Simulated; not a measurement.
# RbZnF3: response at fixed volumes

Aim: for RbZnF3, find the volume at zero pressure and see how it responds at chosen volumes.

Method: DFT PBEsol, scalar-relativistic, plane waves, PAW.

## 1. The structure to begin with

The structure is cubic, space group Pm-3m (No. 221). Conventional cell: a = 4.140 Å, b = 4.140 Å, c = 4.140 Å, α = 90.00°, β = 90.00°, γ = 90.00°. Rb (site symmetry m-3m) has 12 F at 2.93 Å as nearest neighbours. Zn (site symmetry m-3m) is surrounded by 6 F at 2.07 Å. F (site symmetry 4/mmm) is surrounded by 2 Zn at 2.07 Å and 4 Rb at 2.93 Å.

Structure file:

```
CELL_PARAMETERS angstrom
4.14000 0.00000 0.00000
0.00000 4.14000 0.00000
0.00000 0.00000 4.14000
ATOMIC_POSITIONS crystal
Rb 0.00000 0.00000 0.00000
Zn 0.50000 0.50000 0.50000
F 0.50000 0.50000 0.00000
F 0.50000 0.00000 0.50000
F 0.00000 0.50000 0.50000
```

The cell was made up by rule, so the compound may not exist in this form.

The cell is the ideal cubic perovskite prototype; whether it is the stable structure of this composition wasn't checked.

## 2. Seeking zero pressure, try 1

input.yaml reads:

```yaml
crystal:
  lattice:
    - [4.14, 0.0, 0.0]
    - [0.0, 4.14, 0.0]
    - [0.0, 0.0, 4.14]
  atoms:
    - { symbol: Rb, position: [0.0, 0.0, 0.0] }
    - { symbol: Zn, position: [0.5, 0.5, 0.5] }
    - { symbol: F, position: [0.5, 0.5, 0.0] }
    - { symbol: F, position: [0.5, 0.0, 0.5] }
    - { symbol: F, position: [0.0, 0.5, 0.5] }
basis:
  ecutwfc: 420
kpoints:
  mp_grid: { grid: [4, 4, 4] }
hamiltonian:
  xc: pbesol
scf:
  occupations: { method: gaussian, width: 0.05 }
output:
  forces: true
  stress: true
  eigenvalues: true
```

Run with:

```console
> dft run input.yaml --threads 1 --pin off --max-ram 1228MiB --backend cpu --events-out ev --progress --plain --runs-dir out
```

What it wrote (excerpt; [...] marks lines left out):

```text
[...]
SCF converged after 7 iterations
Free energy (F): -8903.525521 eV
[...]
E sigma→0 (E₀):  -8903.525521 eV
Fermi energy:    5.810449 eV
[...]
--- Forces (eV/Å), atoms counted from 1 ---
  atom   1  Rb    -0.00000000    -0.00000000     0.00000000
  atom   2  Zn     0.00000000    -0.00000000    -0.00000000
  atom   3  F      0.00000000    -0.00000000     0.00000000
  atom   4  F      0.00000000    -0.00000000     0.00000000
  atom   5  F      0.00000000     0.00000000     0.00000000
[...]
--- Stress (GPa, compression-positive) ---
       -1.852863       0.000000      -0.000000
        0.000000      -1.852863       0.000000
        0.000000       0.000000      -1.852863
  P = ⅓ Tr σ = -1.8529 GPa (-18.529 kbar)
--- Band table (eV; the first three rows and the last of 10) ---
  k-point 0: bands = ["-19.1046", "-16.8345", "-16.3850", "-16.3850", "-3.2459", "-3.2459", "-3.2459", "0.5066", "0.5066", "0.5066", "0.6130", "0.6130", "0.6130", "0.8999", "0.8999", "2.3457", "2.3457", "2.3457", "2.6593", "2.6593", "2.6593", "7.6345", "12.6644", "12.6644", "13.7093"]
[...]
```

It took 2.8 s on 1 thread of Arm Neoverse N1, shared host; peak memory 0.37 GiB.

## 3. Coarse point 2 of the search for the rest volume

Changes to input.yaml since step 2:

```diff
@@ -2,5 +2,5 @@
   lattice:
-    - [4.14, 0.0, 0.0]
-    - [0.0, 4.14, 0.0]
-    - [0.0, 0.0, 4.14]
+    - [4.1185814512, 0.0, 0.0]
+    - [0.0, 4.1185814512, 0.0]
+    - [0.0, 0.0, 4.1185814512]
   atoms:
```

Run with:

```console
> dft run input.yaml --threads 1 --pin off --max-ram 1228MiB --backend cpu --events-out ev --progress --plain --runs-dir out
```

What it wrote (excerpt; [...] marks lines left out):

```text
[...]
SCF converged after 7 iterations
Free energy (F): -8903.534584 eV
[...]
E sigma→0 (E₀):  -8903.534584 eV
Fermi energy:    6.065193 eV
[...]
--- Forces (eV/Å), atoms counted from 1 ---
  atom   1  Rb    -0.00000000    -0.00000000    -0.00000000
  atom   2  Zn     0.00000000    -0.00000000    -0.00000000
  atom   3  F      0.00000000     0.00000000     0.00000000
  atom   4  F     -0.00000000    -0.00000000    -0.00000000
  atom   5  F      0.00000000     0.00000000     0.00000000
[...]
--- Stress (GPa, compression-positive) ---
       -0.728001      -0.000000       0.000000
        0.000000      -0.728001       0.000000
        0.000000       0.000000      -0.728001
  P = ⅓ Tr σ = -0.7280 GPa (-7.280 kbar)
--- Band table (eV; the first three rows and the last of 10) ---
  k-point 0: bands = ["-18.9287", "-16.7089", "-16.2529", "-16.2529", "-3.0729", "-3.0729", "-3.0729", "0.6313", "0.6313", "0.6313", "0.8249", "0.8249", "0.8249", "1.1256", "1.1256", "2.4840", "2.4840", "2.4840", "2.8162", "2.8162", "2.8162", "7.9121", "12.8377", "12.8377", "13.9893"]
[...]
```

It took 2.9 s on 1 thread of Arm Neoverse N1, shared host; peak memory 0.37 GiB.

## 4. Seeking zero pressure, try 3

Changes to input.yaml since step 3:

```diff
@@ -2,5 +2,5 @@
   lattice:
-    - [4.1185814512, 0.0, 0.0]
-    - [0.0, 4.1185814512, 0.0]
-    - [0.0, 0.0, 4.1185814512]
+    - [4.1055331238, 0.0, 0.0]
+    - [0.0, 4.1055331238, 0.0]
+    - [0.0, 0.0, 4.1055331238]
   atoms:
```

Run with:

```console
> dft run input.yaml --threads 1 --pin off --max-ram 1228MiB --backend cpu --events-out ev --progress --plain --runs-dir out
```

What it wrote:

```text
[... 37 lines left out ...]
SCF 1 converged in 7 iterations: F = -8903.536058 eV  dr2 = 1.85e-8
SCF converged after 7 iterations
Free energy (F): -8903.536058 eV
Harris-Foulkes:  -8903.536058 eV  (|F-HF|=8.08e-9)
Internal energy: -8903.536058 eV  (E = F + TS)
E sigma→0 (E₀):  -8903.536058 eV
Fermi energy:    6.223497 eV
--- Per-component energies (eV) ---
  E_band       = -107.510630
  E_kinetic    = 943.319553
  E_local      = -4053.764348  (includes V_loc(G=0)·N_el)
  E_nonlocal   = 1021.787530
  E_hartree    = 1560.143833
  E_xc         = -499.932098
  E_vxc        = -492.124318  (∫ρ·V_xc dr)
  E_paw        = -4950.121720  (= ΣΔE_a)
  E_vpaw       = -647.025426  (= ΣTr[D̂ρ^β])
  E_aug_tail   = 0.005742  (compensation charges beyond the density's cutoff)
  E_ewald      = -2926.022905
  E_core_change = 1.048354  (= ΣΔE_core)
  E_smearing   = -0.000000  (= −TS)
  E_closure    = 0.000000  (closes the sum)
  Σ components = -8903.536058   (vs F -8903.536058, Δ=0.00e0)
--- Forces (eV/Å), atoms counted from 1 ---
  atom   1  Rb    -0.00000000     0.00000000     0.00000000
  atom   2  Zn     0.00000000    -0.00000000    -0.00000000
  atom   3  F      0.00000000    -0.00000000     0.00000000
  atom   4  F      0.00000000    -0.00000000    -0.00000000
  atom   5  F      0.00000000     0.00000000    -0.00000000
  max |Σ_I F_I| component: 1.53e-28 eV/Å
--- Stress (GPa, compression-positive) ---
        0.007773       0.000000       0.000000
       -0.000000       0.007773       0.000000
        0.000000       0.000000       0.007773
  P = ⅓ Tr σ = 0.0078 GPa (0.078 kbar)
--- Band table (eV; the first three rows and the last of 10) ---
  k-point 0: bands = ["-18.8209", "-16.6303", "-16.1710", "-16.1710", "-2.9666", "-2.9666", "-2.9666", "0.7092", "0.7092", "0.7092", "0.9556", "0.9556", "0.9556", "1.2651", "1.2651", "2.5699", "2.5699", "2.5699", "2.9138", "2.9138", "2.9138", "8.0846", "12.9449", "12.9449", "14.1629"]
  k-point 1: bands = ["-18.7690", "-16.6184", "-16.2252", "-16.1677", "-2.9488", "-2.8884", "-2.8884", "-0.3123", "0.6644", "0.6644", "0.8364", "0.8364", "0.9576", "1.2655", "1.9207", "2.4541", "2.6010", "2.6010", "2.6940", "2.8985", "2.8985", "9.2344", "13.3915", "13.4603", "14.8814"]
  k-point 2: bands = ["-18.7142", "-16.6136", "-16.2749", "-16.1643", "-2.9279", "-2.8050", "-2.8050", "-0.8593", "0.6484", "0.6484", "0.6836", "0.6836", "0.9597", "1.2658", "1.8559", "2.3443", "2.5931", "2.5931", "2.7812", "2.9245", "2.9245", "10.8371", "12.8297", "14.0357", "15.6919"]
  k-point 9: bands = ["-18.6306", "-16.3146", "-16.3146", "-16.3146", "-3.3789", "-3.3789", "-3.3789", "-1.5763", "-0.6951", "-0.6951", "0.5010", "0.5010", "0.5010", "2.8574", "2.8574", "2.8574", "3.1308", "3.1308", "3.1308", "4.3616", "4.3616", "12.5958", "12.5958", "12.5958", "14.1806"]
```

It took 2.8 s on 1 thread of Arm Neoverse N1, shared host; peak memory 0.36 GiB.

Symmetry fixes shape and atoms, so only the volume is sought, on a coarse mesh:

```csv
try,volume (Å³/atom),pressure (GPa)
1,14.192,-1.85
2,13.972,-0.73
3,13.840,0.01
```

## 5. Single point at 1.050 V0

input.yaml reads:

```yaml
crystal:
  lattice:
    - [4.1728, 0.0, 0.0]
    - [0.0, 4.1728, 0.0]
    - [0.0, 0.0, 4.1728]
  atoms:
    - { symbol: Rb, position: [0.0, 0.0, 0.0] }
    - { symbol: Zn, position: [0.5, 0.5, 0.5] }
    - { symbol: F, position: [0.5, 0.5, 0.0] }
    - { symbol: F, position: [0.5, 0.0, 0.5] }
    - { symbol: F, position: [0.0, 0.5, 0.5] }
basis:
  ecutwfc: 420
kpoints:
  mp_grid: { grid: [6, 6, 6] }
hamiltonian:
  xc: pbesol
scf:
  occupations: { method: gaussian, width: 0.02 }
output:
  forces: true
  stress: true
  eigenvalues: true
```

Run with:

```console
> dft run input.yaml --threads 1 --pin off --max-ram 1228MiB --backend cpu --events-out ev --progress --plain --runs-dir out
```

What it wrote (excerpt; [...] marks lines left out):

```text
Warning: RAYON_NUM_THREADS=1 ignored (pool sized by the plan → 1); use --threads N
[...]
Pseudopotentials: kind: paw
Pseudopotential: Rb, paw, valence charge 9, recommended cutoff 420 eV (normal), Rb.paw
Pseudopotential: Zn, paw, valence charge 12, recommended cutoff 420 eV (normal), Zn.paw
Pseudopotential: F, paw, valence charge 7, recommended cutoff 420 eV (normal), F.paw
Functional definition: PBEsol
[...]
Crystal: 5 atoms, lattice volume = 72.658 Å³
Basis set: ecut = 420 eV, 1365 PW (Γ), exchange–correlation on 60×60×60 points (8 copies of the dense FFT grid, shifted against one another)
Bands: 26, of which v1, the nominal top of the filled ones, is band 21 counted from 1 (20 counted from 0)
Symmetry: 48 space group operations
Space group: Pm-3m (ITA 221), of the structure as read, at distance tolerance 4.2e-5 Å
k-points: 20 of 216
[...]
SCF iter   1: F=—  HF=-8903.524784 eV  |F-HF|=—  |Δ(HF+E_count)|=         —  Δρ=1.42e-2  dr2=9.25e-2  ethr=1.77e-3  ⟨swp⟩=6.5  Hψ=2613  notcnv=0
[...]
SCF iter   7: F=-8903.498083 eV  HF=-8903.498083 eV  |F-HF|=1.05e-8  |Δ(HF+E_count)|=   2.30e-7  Δρ=3.62e-6  dr2=1.62e-8  ethr=2.38e-10  ⟨swp⟩=6.1  Hψ=2266  notcnv=0
[...]
SCF converged after 7 iterations
Free energy (F): -8903.498083 eV
[...]
E sigma→0 (E₀):  -8903.498083 eV
Fermi energy:    5.432348 eV
[...]
--- Forces (eV/Å), atoms counted from 1 ---
  atom   1  Rb    -0.00000000     0.00000000    -0.00000000
  atom   2  Zn     0.00000000     0.00000000     0.00000000
  atom   3  F      0.00000000    -0.00000000    -0.00000000
  atom   4  F     -0.00000000    -0.00000000    -0.00000000
  atom   5  F      0.00000000     0.00000000     0.00000000
[...]
--- Stress (GPa, compression-positive) ---
       -3.409456       0.000000       0.000000
        0.000000      -3.409456       0.000000
        0.000000       0.000000      -3.409456
  P = ⅓ Tr σ = -3.4095 GPa (-34.095 kbar)
--- Band table (eV; the first three rows and the last of 20) ---
[... band rows left out ...]
[...]
```

Run time: 4.6 s. Hardware: 1 thread of Arm Neoverse N1, shared host; peak memory 0.39 GiB.

## 6. Variant: dispersion d4

Changes to input.yaml since step 5:

```diff
@@ -17,2 +17,3 @@
   xc: pbesol
+  dispersion: d4
 scf:
@@ -21,3 +22,3 @@
   forces: true
+  eigenvalues: true
   stress: true
-  eigenvalues: true
```

Run with:

```console
> dft run input.yaml --threads 1 --pin off --max-ram 1228MiB --backend cpu --events-out ev --progress --plain --runs-dir out
```

What it wrote (excerpt; [...] marks lines left out):

```text
Warning: RAYON_NUM_THREADS=1 ignored (pool sized by the plan → 1); use --threads N
[...]
[... 5 set-up lines as earlier in the session ...]
[...]
Crystal: 5 atoms, lattice volume = 72.658 Å³
Basis set: ecut = 420 eV, 1365 PW (Γ), exchange–correlation on 60×60×60 points (8 copies of the dense FFT grid, shifted against one another)
Bands: 26, of which v1, the nominal top of the filled ones, is band 21 counted from 1 (20 counted from 0)
[... 2 set-up lines as earlier in the session ...]
k-points: 20 of 216
[...]
SCF iter   1: F=—  HF=-8903.845636 eV  |F-HF|=—  |Δ(HF+E_count)|=         —  Δρ=1.42e-2  dr2=9.25e-2  ethr=1.77e-3  ⟨swp⟩=6.5  Hψ=2613  notcnv=0
[...]
SCF iter   7: F=-8903.818935 eV  HF=-8903.818935 eV  |F-HF|=1.05e-8  |Δ(HF+E_count)|=   2.30e-7  Δρ=3.62e-6  dr2=1.62e-8  ethr=2.38e-10  ⟨swp⟩=6.1  Hψ=2266  notcnv=0
[...]
SCF converged after 7 iterations
Free energy (F): -8903.818935 eV
[...]
E sigma→0 (E₀):  -8903.818935 eV
Fermi energy:    5.432348 eV
[...]
--- Forces (eV/Å), atoms counted from 1 ---
  atom   1  Rb    -0.00000000    -0.00000000    -0.00000000
  atom   2  Zn     0.00000000    -0.00000000    -0.00000000
  atom   3  F      0.00000000    -0.00000000     0.00000000
  atom   4  F     -0.00000000    -0.00000000     0.00000000
  atom   5  F      0.00000000     0.00000000     0.00000000
[...]
--- Stress (GPa, compression-positive) ---
       -4.129488      -0.000000       0.000000
       -0.000000      -4.129488       0.000000
        0.000000       0.000000      -4.129488
  P = ⅓ Tr σ = -4.1295 GPa (-41.295 kbar)
--- Band table (eV; the first three rows and the last of 20) ---
[... band rows left out ...]
[...]
```

Run time: 5 s. Hardware: 1 thread of Arm Neoverse N1, shared host; peak memory 0.39 GiB.

```csv
run,ending,energy change,pressure (GPa),gap (eV),force (eV/Å),cycles,time
step 5,converged,0,-3.4,3.58,0.00,7,4.6 s
variant,converged,-64.2 meV/atom (offset of the dispersion model),-4.1,3.58,0.00,7,5 s
```

Changing the dispersion term moves the energy by -64.2 meV/atom, and the pressure goes from -3.4 to -4.1 GPa. The dispersion term adds attraction between atoms and pulls the pressure down.

## 7. Elastic constants at 1.050 V0

Changes to input.yaml since step 5:

```diff
@@ -18,3 +18,3 @@
 scf:
-  occupations: { method: gaussian, width: 0.02 }
+  occupations: { method: fixed }
 output:
@@ -23 +23,4 @@
   eigenvalues: true
+elastic:
+  mode: relaxed_ion
+  stencil: two_point
```

Run with:

```console
> dft run input.yaml --threads 1 --pin off --max-ram 1228MiB --backend cpu --events-out ev --progress --plain --runs-dir out
```

What it wrote (excerpt; [...] marks lines left out):

```text
Warning: RAYON_NUM_THREADS=1 ignored (pool sized by the plan → 1); use --threads N
[...]
[... 5 set-up lines as earlier in the session ...]
[...]
Crystal: 5 atoms, lattice volume = 72.658 Å³
Basis set: ecut = 420 eV, 1365 PW (Γ), exchange–correlation on 60×60×60 points (8 copies of the dense FFT grid, shifted against one another)
Bands: 26, of which v1, the nominal top of the filled ones, is band 21 counted from 1 (20 counted from 0)
[... 2 set-up lines as earlier in the session ...]
k-points: 20 of 216
[...]
  moduli (Voigt/Reuss/Hill, GPa): K = 61.95/61.95/61.95   G = 32.48/31.94/32.21   E = 82.36   ν = 0.278
  mechanically stable: yes (min eigenvalue of sym C = 35.82 GPa)
  strain η (Voigt 11):  stress-route row diagonal C_11 = 98.58 GPa, energy-path curvature d²(F+E_count+ΔE)/dδ²/Ω₀ = 101.01 GPa
         δ    σ_11 (GPa)             F (eV)   n_scf  n_hpsi   n_pw
    -2.000e-3       3.2103       -8903.5009093      11   24737   1434   relax 0 steps, max|allowed force component| 7.97e-30 eV/Å
     2.000e-3       3.6046       -8903.4946724       9   23645   1452   relax 0 steps, max|allowed force component| 8.36e-30 eV/Å
  strain η (Voigt 23):  stress-route row diagonal C_44 = 35.82 GPa, energy-path curvature d²(F+E_count+ΔE)/dδ²/Ω₀ = 35.35 GPa
         δ    σ_23 (GPa)             F (eV)   n_scf  n_hpsi   n_pw
    -2.000e-3      -0.0716       -8903.4978984       9   27179   1452   relax 0 steps, max|allowed force component| 1.75e-28 eV/Å
     2.000e-3       0.0716       -8903.4978984       7   22470   1452   relax 0 steps, max|allowed force component| 6.69e-29 eV/Å
```

Run time: 46 s. Hardware: 1 thread of Arm Neoverse N1, shared host; peak memory 0.45 GiB.

The cell stands under -3.4 GPa, so these are stress–strain coefficients at that pressure.

What follows for a polycrystal (Hill averages; density 4.750 g/cm³):

| quantity | value |
| --- | --- |
| bulk modulus B | 62.0 GPa |
| shear modulus G | 32.2 GPa |
| B/G | 1.92 |
| universal anisotropy index | 0.09 |
| sound speeds v_l, v_t | 4699, 2604 m/s |
| Debye temperature Θ | 354 K |

Young's modulus by Cartesian direction:

```csv
direction,E (GPa)
"(1, 0, 0)",72
"(0, 1, 0)",72
"(0, 0, 1)",72
"(1, 1, 0)",85
"(1, 0, 1)",85
"(0, 1, 1)",85
"(1, 1, 1)",90
```

## 8. Summary of results

| quantity | value |
| --- | --- |
| reference volume V0, last point of the coarse search | 13.84 Å³/atom at 0.0 GPa |
| pressure, gap at 1.050 V0 | -3.4 GPa, 3.58 eV |
| C11, C12, C44 (relaxed-ion at 1.050 V0) | 99, 44, 36 GPa |
| B, G, E (Hill) (relaxed-ion at 1.050 V0) | 62, 32, 82 GPa |
| Poisson ratio (relaxed-ion at 1.050 V0) | 0.28 |
| Debye temperature at 1.050 V0 | 354 K |
| step 6, run with dispersion d4 (against step 5) | -64.2 meV/atom; the pressure goes from -3.4 to -4.1 GPa |

**Reading.** It is stable against strain at 1.050 V0: the least eigenvalue of C is 36 GPa. By Pugh's rule of thumb B/G = 1.92 (over 1.75) points to a ductile solid (a rule drawn from metals; insulators like this are brittle in practice); Young's modulus ranges from about 72 to 90 GPa with direction.

The gaps are Kohn-Sham values of a semilocal functional, not quasiparticle or optical gaps. Such gaps usually fall short of the measured ones.
